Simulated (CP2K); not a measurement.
# ZnF (SMILES [F][Zn]): GFN2-xTB

Aim: the vertical electron affinity of ZnF at GFN2-xTB, from 2 runs. 

The results are computed with CP2K 2026.2.

2 further runs of the same task are left out: 2 set aside as unsound or not needed.

**1. The molecule**

The species is ZnF (2 atoms), meant as a doublet with charge 0. As SMILES, `[F][Zn]`. The shape comes from GFN2-xTB, which is rough for such elements, and wasn't checked as a minimum.

Bond lengths: F1–Zn2 1.804 Å.

**2. The energy at GFN2-xTB**

calc.inp

```
&global
 project calc
 run_type ENERGY
 print_level MEDIUM
&end global

&force_eval
 method QS
 &dft
  multiplicity 2
  lsd T
  &qs
   method XTB
   eps_default 1.0E-10
   &xtb
    gfn_type TBLITE
    &tblite
     method GFN2
    &end tblite
    check_atomic_charges F
   &end xtb
  &end qs
  &poisson
   periodic NONE
   poisson_solver ANALYTIC
  &end poisson
  &scf
   scf_guess ATOMIC
   eps_scf 1.0E-06
   max_scf 150
   added_mos 4
   &diagonalization
    algorithm STANDARD
   &end diagonalization
   &mixing
    method DIRECT_P_MIXING
    alpha 0.4
   &end mixing
   &smear ON
    method FERMI_DIRAC
    electronic_temperature [K] 300
   &end smear
  &end scf
  &print
   &moments
    periodic F
    reference COM
    max_moment 1
   &end moments
   &mo ON
    energies T
    occupation_numbers T
    ndigits 6
    &each
     qs_scf 0
    &end each
    add_last NUMERIC
   &end mo
   &hirshfeld OFF
   &end hirshfeld
  &end print
 &end dft
 &subsys
  &cell
   abc 11.5 10.5 10.8
   periodic NONE
  &end cell
  &coord
   F     -0.768770     0.251010    -0.400020
   Zn     0.768770    -0.251010     0.400020
  &end coord
  &topology
   &center_coordinates
   &end center_coordinates
  &end topology
 &end subsys
&end force_eval
```

Run with:

```
$ OMP_NUM_THREADS=1 cp2k.psmp -i calc.inp -o calc.out
```

Standard output (excerpt; [...] marks lines left out):

```text
CP2K| version string:                                       CP2K version 2026.2
[...]
 GLOBAL| Method name                                                        CP2K
[...]
 GLOBAL| Run type                                                         ENERGY
[...]
                             - Atoms:                                          2
[...]
                             - Spherical basis functions:                      8
[...]
 Number of electrons:                                                          5
[...]
  *** SCF run converged in    27 steps ***
[...]
  Fermi energy:                                                -0.39912415546371
[...]
 TB_DIPOLE| Moment [Debye]          2.36320978      -0.77160827       1.22966710
 TB_DIPOLE| Derivative [a.u.]       0.00000000       0.00000000       0.00000000
[...]
 ENERGY| Total FORCE_EVAL ( QS ) energy [hartree]             -5.290400240143519
[...]
```

Run time: 0.48 s. Hardware: 1 thread of Arm Neoverse N1, shared host; peak memory 0.14 GiB.

**3. The singlet anion, same level**

qs.inp

```
&GLOBAL
    PROJECT_NAME qs
    RUN_TYPE ENERGY
    PRINT_LEVEL MEDIUM
&END GLOBAL

&FORCE_EVAL
    METHOD Quickstep
    &DFT
        CHARGE -1
        MULTIPLICITY 1
        ! Quickstep
        &QS
            METHOD XTB
            EPS_DEFAULT 1.0E-10
            &XTB
                GFN_TYPE TBLITE
                &TBLITE
                    METHOD GFN2
                &END TBLITE
                CHECK_ATOMIC_CHARGES F
            &END XTB
        &END QS
        ! cluster boundary conditions
        &POISSON
            PERIODIC NONE
            POISSON_SOLVER ANALYTIC
        &END POISSON
        &SCF
            SCF_GUESS ATOMIC
            EPS_SCF 1.0E-06
            MAX_SCF 150
            ADDED_MOS 8
            &DIAGONALIZATION
                ALGORITHM STANDARD
            &END DIAGONALIZATION
            &MIXING
                METHOD DIRECT_P_MIXING
                ALPHA 0.4
            &END MIXING
            &SMEAR ON
                METHOD FERMI_DIRAC
                ELECTRONIC_TEMPERATURE [K] 300
            &END SMEAR
        &END SCF
        ! extra output
        &PRINT
            &MOMENTS
                PERIODIC F
                REFERENCE COM
                MAX_MOMENT 1
            &END MOMENTS
            &MO ON
                ENERGIES T
                OCCUPATION_NUMBERS T
                NDIGITS 6
                &EACH
                    QS_SCF 0
                &END EACH
                ADD_LAST NUMERIC
            &END MO
            &HIRSHFELD OFF
            &END HIRSHFELD
        &END PRINT
    &END DFT
    ! atoms, cell and kinds
    &SUBSYS
        &CELL
            ABC [angstrom] 11.5 10.5 10.8
            PERIODIC NONE
        &END CELL
        &COORD
            F     -0.768770     0.251010    -0.400020
            Zn     0.768770    -0.251010     0.400020
        &END COORD
        &TOPOLOGY
            &CENTER_COORDINATES
            &END CENTER_COORDINATES
        &END TOPOLOGY
    &END SUBSYS
&END FORCE_EVAL
```

Run with:

```
$ OMP_NUM_THREADS=1 cp2k.psmp -i qs.inp -o qs.out
```

Standard output (excerpt; [...] marks lines left out):

```text
CP2K| version string:                                       CP2K version 2026.2
[...]
 GLOBAL| Method name                                                        CP2K
[...]
 GLOBAL| Run type                                                         ENERGY
[...]
                             - Atoms:                                          2
[...]
                             - Spherical basis functions:                      8
[...]
 Number of electrons:                                                         10
[...]
  *** SCF run converged in     8 steps ***
[...]
  Fermi energy:                                                 0.26943596760621
[...]
 TB_DIPOLE| Moment [Debye]          3.95105147      -1.29005220       2.05588096
 TB_DIPOLE| Derivative [a.u.]       0.00000000       0.00000000       0.00000000
[...]
 ENERGY| Total FORCE_EVAL ( QS ) energy [hartree]             -5.445723513639638
[...]
```

It took 0.42 s on 1 thread of Arm Neoverse N1, shared host; peak memory 0.14 GiB.

**4. Outcome**

At GFN2-xTB:

| quantity | value |
| --- | --- |
| doublet ZnF: total energy | -5.29040 Eh |
| doublet ZnF: dipole moment (from atomic charges alone) | 2.77 D |
| doublet ZnF: HOMO energy (highest over α and β) | -11.14 eV |
| doublet ZnF: LUMO energy (lowest over α and β) | -10.58 eV |
| singlet anion: total energy | -5.44572 Eh |
| singlet anion: HOMO energy | 2.65 eV |
| singlet anion: LUMO energy | 8.26 eV |
| singlet anion: HOMO–LUMO gap | 5.61 eV |
| vertical electron affinity (to the singlet anion) | 4.227 eV |

A minimal valence basis can't be trusted even for the sign of an electron affinity. No empirical shift is applied, and without it xTB methods put this difference several eV too high. The dipole (doublet ZnF) comes from point charges on the atoms alone, without atomic dipoles, so it is partial. The HOMO (singlet anion) lies at positive energy, 2.65 eV: the electron is unbound at this level or held by a compact basis; values depend on the basis.
